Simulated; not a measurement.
**Ni3Pb2S2, 7 atoms: tuning a run for speed**

Aim: measure how long a single point at PBE takes on Ni3Pb2S2, and which launch flags, input keys and shares of the machine shorten it.

Program: an electronic-structure code (single point, PBE, plane waves PAW). Host: Intel Xeon 6975P-C (Granite Rapids), 96 cores, 190 hardware threads, 362 GiB; it was booked for these runs alone, one at a time. Each run is timed once from launch to exit, start-up included.

**1. What is computed**

The cell holds 7 atoms in 125 Å³, with the atoms displaced at random so that no symmetry is left.

**2. Baseline**

Input file input.yaml:

```yaml
crystal:
  lattice:
    - [2.816038, 1.625840, 4.533041]
    - [-2.816038, 1.625840, 4.533041]
    - [0.000000, -3.251681, 4.533041]
  atoms:
    - { symbol: Ni, position: [-0.007188, 0.000198, 0.504528] }
    - { symbol: Ni, position: [0.491173, -0.008013, -0.004133] }
    - { symbol: Ni, position: [0.007316, 0.511529, 0.000703] }
    - { symbol: Pb, position: [0.514745, 0.502224, 0.513935] }
    - { symbol: Pb, position: [0.017381, 0.008063, -0.004847] }
    - { symbol: S, position: [0.734827, 0.731642, 0.729660] }
    - { symbol: S, position: [0.284259, 0.261559, 0.259776] }
kpoints:
  mp_grid: { grid: [6, 6, 6] }
hamiltonian:
  xc: pbe
scf:
  occupations: { method: fermi_dirac, width: 0.05 }
output: { forces: true, stress: true }
```

Started as:

```console
dft run input.yaml --threads 8 --backend cpu --events-out ev --progress --plain --runs-dir out
```

What it wrote, cut to the lines that bear on the results:

```text
pinning: not binding workers (pin `auto` leaves the workers unbound: the CPU quota is narrower than the CPUs that the planning thread may run on, so engines sharing the machine would bind the same CPUs; pin `on` binds them even so)
[...]
Pseudopotentials: kind: paw
Pseudopotential: Ni, paw, valence charge 18, recommended cutoff 420 eV (normal), Ni.paw
Pseudopotential: Pb, paw, valence charge 14, recommended cutoff 420 eV (normal), Pb.paw
Pseudopotential: S, paw, valence charge 6, recommended cutoff 420 eV (normal), S.paw
Functional definition: PBE
[...]
Crystal: 7 atoms, lattice volume = 124.525 Å³
Basis set: ecut = 420 eV, 2427 PW (Γ), exchange–correlation on 80×80×80 points (8 copies of the dense FFT grid, shifted against one another)
Bands: 54, of which v1, the nominal top of the filled ones, is band 47 counted from 1 (46 counted from 0)
Symmetry: 1 space group operations
Space group: P1 (ITA 1), of the structure as read, at distance tolerance 5.0e-5 Å
k-points: 112 of 216 (time reversal used)
[...]
SCF iter   1: F=—  HF=-43138.180774 eV  |F-HF|=—  |Δ(HF+E_count)|=         —  Δρ=2.69e-3  dr2=3.93e-3  ethr=1.77e-3  ⟨swp⟩=7.5  Hψ=24093  notcnv=0  defer=1
[...]
SCF iter   8: F=-43138.179570 eV  HF=-43138.179570 eV  |F-HF|=1.09e-8  |Δ(HF+E_count)|=   2.50e-8  Δρ=3.45e-6  dr2=1.41e-8  ethr=1.32e-10  ⟨swp⟩=4.0  Hψ=22292  notcnv=0
[...]
SCF converged after 8 iterations
Free energy (F): -43138.179570 eV
[...]
E sigma→0 (E₀):  -43138.167113 eV
Entropy (-TS):   -0.024914 eV (-3.559 meV/atom)
Fermi energy:    12.350859 eV
[...]
--- Forces (eV/Å), atoms counted from 1 ---
  atom   1  Ni     0.16439485     0.58644074     0.55306878
  atom   2  Ni     0.07815152    -0.04054174     0.65372834
  atom   3  Ni    -0.16390896     0.07196286    -0.25377089
  atom   4  Pb    -0.14020756     0.18588133    -0.14156054
  atom   5  Pb    -0.17678246    -0.15785594    -0.54795923
  atom   6  S      0.41447189    -0.19136628    -1.16417814
  atom   7  S     -0.17611314    -0.45453028     0.90060455
[...]
--- Stress (GPa, compression-positive) ---
        5.227220       0.628984      -0.318733
        0.628984       4.489609      -0.041266
       -0.318733      -0.041267       6.116609
  P = ⅓ Tr σ = 5.2778 GPa (52.778 kbar)
```

Wall time 3.9 s, CPU time 30 s, peak memory 1 GiB, 8 SCF iterations in all (8 threads).

Size of the job: 112 k-points, 2427 plane waves, 54 bands, 94 valence electrons, 1 symmetry operation.

Where the time went (the program's own counters):

| phase | seconds | share of the wall time |
| --- | --- | --- |
| diag | 2.8 | 71 % |
| complement_search | 0.36 | 9 % |
| stress | 0.25 | 6 % |
| density | 0.25 | 6 % |
| potential | 0.042 | 1 % |

**3. Change: --pin on**

input.yaml is that of step 2.

Started as:

```console
dft run input.yaml --threads 8 --pin on --backend cpu --events-out ev --progress --plain --runs-dir out
```

What it wrote, cut to the lines that bear on the results:

```text
[...]
[... 5 set-up lines as earlier in the session ...]
[...]
Crystal: 7 atoms, lattice volume = 124.525 Å³
Basis set: ecut = 420 eV, 2427 PW (Γ), exchange–correlation on 80×80×80 points (8 copies of the dense FFT grid, shifted against one another)
Bands: 54, of which v1, the nominal top of the filled ones, is band 47 counted from 1 (46 counted from 0)
[... 2 set-up lines as earlier in the session ...]
k-points: 112 of 216 (time reversal used)
[...]
Fermi energy:    12.350859 eV
[...]
--- Forces (eV/Å), atoms counted from 1 ---
  atom   1  Ni     0.16439485     0.58644074     0.55306878
  atom   2  Ni     0.07815152    -0.04054174     0.65372834
  atom   3  Ni    -0.16390896     0.07196286    -0.25377089
  atom   4  Pb    -0.14020756     0.18588133    -0.14156054
  atom   5  Pb    -0.17678246    -0.15785594    -0.54795923
  atom   6  S      0.41447189    -0.19136628    -1.16417814
  atom   7  S     -0.17611314    -0.45453028     0.90060455
[...]
--- Stress (GPa, compression-positive) ---
        5.227220       0.628984      -0.318733
        0.628984       4.489609      -0.041266
       -0.318733      -0.041267       6.116609
  P = ⅓ Tr σ = 5.2778 GPa (52.778 kbar)
```

Wall time 3.9 s, CPU time 30 s, peak memory 1 GiB, 8 SCF iterations in all (8 threads).

**4. One change at a time**

| change | wall time | speed-up | SCF iterations | peak memory (GiB) | energy change (meV/atom) |
| --- | --- | --- | --- | --- | --- |
| none | 3.9 s | 1 | 8 | 1 | 0 |
| --pin on | 3.9 s | 0.99 | 8 | 1 | +0.00 |

**5. Outcome**

```
   quantity                  value
  reference     3.9 s on 8 threads
best change  none beyond the noise
```

What this shows: Changes under about 8 % are taken as noise (0.3 s of jitter at start-up on so short a run). No change beats the defaults here. In the reference run the eigensolver takes 71 % of the time. The figures hold for this build, input and host.
